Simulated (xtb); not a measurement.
**doublet CH5AlBClO+: a chain of runs**

Aim: a geometry optimisation (doublet CH5AlBClO+, GFN2-xTB), then vibrational wavenumbers (doublet CH5AlBClO+, GFN2-xTB) of CH5AlBClO. 

The calculation is run with xtb 6.7.1.

9 further runs of the same task are left out: 2 that didn't finish, 7 set aside as unsound or not needed.

### Step 1. Starting point

CH5AlBClO+ has 10 atoms, charge +1, and is taken as a doublet. As SMILES of the parent species, `B[CH2][Al]([OH])[Cl]`. The shape comes from a force field and isn't a relaxed structure. This is one conformer, not always the lowest. That shape belongs to the parent species and isn't relaxed for this state. The run starts from this shape.

Bond lengths: B1–C2 1.584 Å, C2–Al3 1.977 Å, Al3–O4 1.864 Å, Al3–Cl5 2.220 Å, B1–H6 1.125 Å, B1–H7 1.232 Å, C2–H8 1.089 Å, C2–H9 1.110 Å, O4–H10 1.015 Å. Some angles: B1–C2–Al3 108.8°, C2–Al3–O4 121.8°, C2–Al3–Cl5 120.9°, O4–Al3–Cl5 117.1°, B1–C2–H8 111.2°, B1–C2–H9 106.1°, Al3–C2–H8 106.9°, Al3–C2–H9 111.1°, C2–B1–H6 125.3°, C2–B1–H7 117.3°.

### Step 2. A structure relaxation at GFN2-xTB (run 1)

Contents of .CHRG:

```
1
```

Contents of .UHF:

```
1
```

Contents of mol.coord:

```
$coord
     -0.602444688531      1.934512633779      2.693804590654  b
     -1.581133848474      0.052912331490      0.580334892873  c
      1.224731501370     -0.675955034779     -1.775964611923  al
      2.607633079371     -3.901528556902     -2.077564901414  o
      3.037356800111      2.397306561700     -3.984298561161  cl
      0.946752788438      1.518772886362      4.087666580178  h
     -1.645762481937      4.011510617356      2.841581173600  h
     -3.091780912500      0.900643470997     -0.530635095795  h
     -2.191893331953     -1.684123922266      1.586047136398  h
      1.453766307675     -4.650615992704     -3.415490997649  h
$end
```

The run is started by

```
$ xtb mol.coord --gfn 2 --json --molden --opt tight --parallel 1 > xtb.out 2> xtb.err
```

The program printed:

```text
* xtb version 6.7.1
[...]
          :  # basis functions                  37          :
[...]
          :  # electrons                        27          :
[...]
          :  Hamiltonian                  GFN2-xTB          :
[...]
          :  net charge                          1          :
          :  unpaired electrons                  1          :
[...]
   *** convergence criteria satisfied after 24 iterations ***
[...]
   *** GEOMETRY OPTIMIZATION CONVERGED AFTER 53 ITERATIONS ***
[...]
   *** convergence criteria satisfied after 3 iterations ***
[...]
         ::                     SUMMARY                     ::
         :::::::::::::::::::::::::::::::::::::::::::::::::::::
         :: total energy             -15.240023419810 Eh    ::
         :: gradient norm              0.000209889950 Eh/a0 ::
         :: HOMO-LUMO gap              3.130646148719 eV    ::
         ::.................................................::
         :: SCC energy               -15.371494749858 Eh    ::
         :: -> isotropic ES            0.147824431131 Eh    ::
         :: -> anisotropic ES         -0.011119981806 Eh    ::
         :: -> anisotropic XC         -0.006625971678 Eh    ::
         :: -> dispersion             -0.004499155632 Eh    ::
         :: repulsion energy           0.131471330048 Eh    ::
         :: add. restraining           0.000000000000 Eh    ::
         :: total charge               1.000000000008 e     ::
         :::::::::::::::::::::::::::::::::::::::::::::::::::::
[...]
        14        1.0000           -0.5726670             -15.5831 (HOMO)
        15                         -0.4576179             -12.4524 (LUMO)
[...]
     #   Z          covCN         q      C6AA      α(0)
     1   5 b        2.784     0.222    17.979     7.089
     2   6 c        3.545    -0.148    24.559     7.255
     3  13 al       2.302     0.411   108.451    22.395
     4   8 o        1.542    -0.399    20.913     6.169
     5  17 cl       0.769     0.077    96.758    15.047
     6   1 h        0.939     0.057     2.230     2.334
     7   1 h        0.937     0.083     1.945     2.180
     8   1 h        0.924     0.163     1.307     1.788
     9   1 h        0.924     0.164     1.299     1.783
    10   1 h        0.806     0.370     0.544     1.158
[...]
     #   Z sym  total        # sym  WBO       # sym  WBO       # sym  WBO
 ---------------------------------------------------------------------------
     1   5 b    3.163 --     2 c    1.235     6 h    0.890     7 h    0.838
     2   6 c    3.805 --     1 b    1.235     8 h    0.881     9 h    0.856
                             3 al   0.604
     3  13 al   3.863 --     4 o    1.520     5 cl   1.486     2 c    0.604
     4   8 o    2.427 --     3 al   1.520    10 h    0.817
     5  17 cl   1.704 --     3 al   1.486
     6   1 h    0.991 --     1 b    0.890
     7   1 h    0.979 --     1 b    0.838
     8   1 h    0.973 --     2 c    0.881
     9   1 h    0.973 --     2 c    0.856
    10   1 h    0.862 --     4 o    0.817
 ---------------------------------------------------------------------------
[...]
molecular dipole:
                 x           y           z       tot (Debye)
 q only:        0.082       0.031      -0.020
   full:        0.346      -0.008      -0.243       1.076
molecular quadrupole (traceless):
[...]
          | TOTAL ENERGY              -15.240023419810 Eh   |
          | GRADIENT NORM               0.000209889950 Eh/α |
          | HOMO-LUMO GAP               3.130646148719 eV   |
           -------------------------------------------------
[...]
```

Standard error:

```text
normal termination of xtb
```

It took 0.38 s on 1 thread of Intel Xeon Platinum 8488C (Sapphire Rapids), shared host.

The path in brief:

| step | energy from the first frame kept (eV) |
| --- | --- |
| 0 | 0.0000 |
| 3 | -1.3478 |
| 6 | -1.5570 |
| 9 | -1.6388 |
| 12 | -1.6748 |
| 15 | -1.6910 |
| 18 | -1.6954 |
| 21 | -1.7017 |
| 24 | -1.7104 |
| 27 | -1.7223 |
| 30 | -1.7306 |
| 33 | -1.7342 |
| 36 | -1.7396 |
| 39 | -1.7400 |
| 42 | -1.7409 |
| 45 | -1.7413 |
| 48 | -1.7426 |
| 51 | -1.7428 |
| 52 | -1.7428 |

After the run. Bond lengths: B1–C2 1.511 Å, C2–Al3 2.152 Å, Al3–O4 1.618 Å, Al3–Cl5 2.003 Å, B1–H6 1.170 Å, B1–H7 1.175 Å, C2–H8 1.094 Å, C2–H9 1.098 Å, O4–H10 0.951 Å. Some angles: B1–C2–Al3 118.8°, C2–Al3–O4 104.3°, C2–Al3–Cl5 116.1°, O4–Al3–Cl5 139.5°, B1–C2–H8 119.9°, B1–C2–H9 112.4°, Al3–C2–H8 98.0°, Al3–C2–H9 96.9°, C2–B1–H6 127.4°, C2–B1–H7 116.9°.

### Step 3. Cation: the harmonic vibrations at GFN2-xTB (run 2)

Contents of mol.coord:

```
$coord
     -1.109590488597      2.559086015229      2.175547200975  b
     -0.984244954750     -0.048943906628      1.017523031805  c
      1.722466465335     -0.750977161926     -1.934077996771  al
      1.010153099919     -3.538927908109     -2.968022748598  o
      4.262598527535      1.987935191323     -2.550412172317  cl
      0.491876812979      4.083509182704      2.229725648968  h
     -2.985389331684      3.098470542981      3.234644207522  h
     -2.645805547089     -0.840928125458      0.076590599831  h
     -0.272952041441     -1.471019507192      2.350535840116  h
      0.668131568623     -5.174750430630     -3.626573405769  h
$end
```

The run is started by

```
$ xtb mol.coord --gfn 2 --hess --json --molden --chrg 1 -u 1 > out.txt
```

The program printed, shortened:

```text
* xtb version 6.7.1
[...]
          :  # basis functions                  37          :
[...]
          :  # electrons                        27          :
[...]
          :  Hamiltonian                  GFN2-xTB          :
[...]
          :  net charge                          1          :
          :  unpaired electrons                  1          :
[...]
   *** convergence criteria satisfied after 16 iterations ***
[...]
         ::                     SUMMARY                     ::
         :::::::::::::::::::::::::::::::::::::::::::::::::::::
         :: total energy             -15.240023415503 Eh    ::
         :: gradient norm              0.000214668230 Eh/a0 ::
         :: HOMO-LUMO gap              3.130734145188 eV    ::
         ::.................................................::
         :: SCC energy               -15.371493916759 Eh    ::
         :: -> isotropic ES            0.147836039616 Eh    ::
         :: -> anisotropic ES         -0.011119226923 Eh    ::
         :: -> anisotropic XC         -0.006625702038 Eh    ::
         :: -> dispersion             -0.004499189710 Eh    ::
         :: repulsion energy           0.131470501256 Eh    ::
         :: add. restraining           0.000000000000 Eh    ::
         :: total charge               1.000000000008 e     ::
         :::::::::::::::::::::::::::::::::::::::::::::::::::::
[...]
        14        1.0000           -0.5726673             -15.5831 (HOMO)
        15                         -0.4576176             -12.4524 (LUMO)
[...]
molecular dipole:
                 x           y           z       tot (Debye)
 q only:        0.082       0.031      -0.020
   full:        0.347      -0.008      -0.243       1.076
molecular quadrupole (traceless):
[...]
          | TOTAL ENERGY              -15.240023417493 Eh   |
          | TOTAL ENTHALPY            -15.173183803093 Eh   |
          | TOTAL FREE ENERGY         -15.216076219263 Eh   |
          | GRADIENT NORM               0.000215419377 Eh/α |
[...]
```

Standard error:

```text
normal termination of xtb
```

It took 0.49 s on 1 thread of Intel Xeon Platinum 8488C (Sapphire Rapids), shared host.

### Step 4. Summary of results

| quantity | value |
| --- | --- |
| run 1, GFN2-xTB: total energy at the end | -15.24002 Eh |
| run 1, GFN2-xTB: HOMO energy (partly filled) | -15.58 eV |
| run 1, GFN2-xTB: LUMO energy | -12.45 eV |
| run 1, GFN2-xTB: dispersion energy | -11.81 kJ/mol |
| run 1, GFN2-xTB: mean polarisability (D4 model) | 67.2 bohr³ |
| cation: total energy | -15.24002 Eh |
| cation: HOMO energy (partly filled) | -15.58 eV |
| cation: LUMO energy | -12.45 eV |
| cation: dispersion energy | -11.81 kJ/mol |
| cation: mean polarisability (D4 model) | 67.2 bohr³ |
| cation: lowest harmonic wavenumber | 52 cm⁻¹ |
| cation: highest harmonic wavenumber | 3702 cm⁻¹ |
| cation: zero-point energy | 150.3 kJ/mol |

In words: The optimisation (run 1, GFN2-xTB) took 53 steps and changed the energy by -1.743 eV. All 24 modes (cation) are real, so the shape is a minimum at this level.
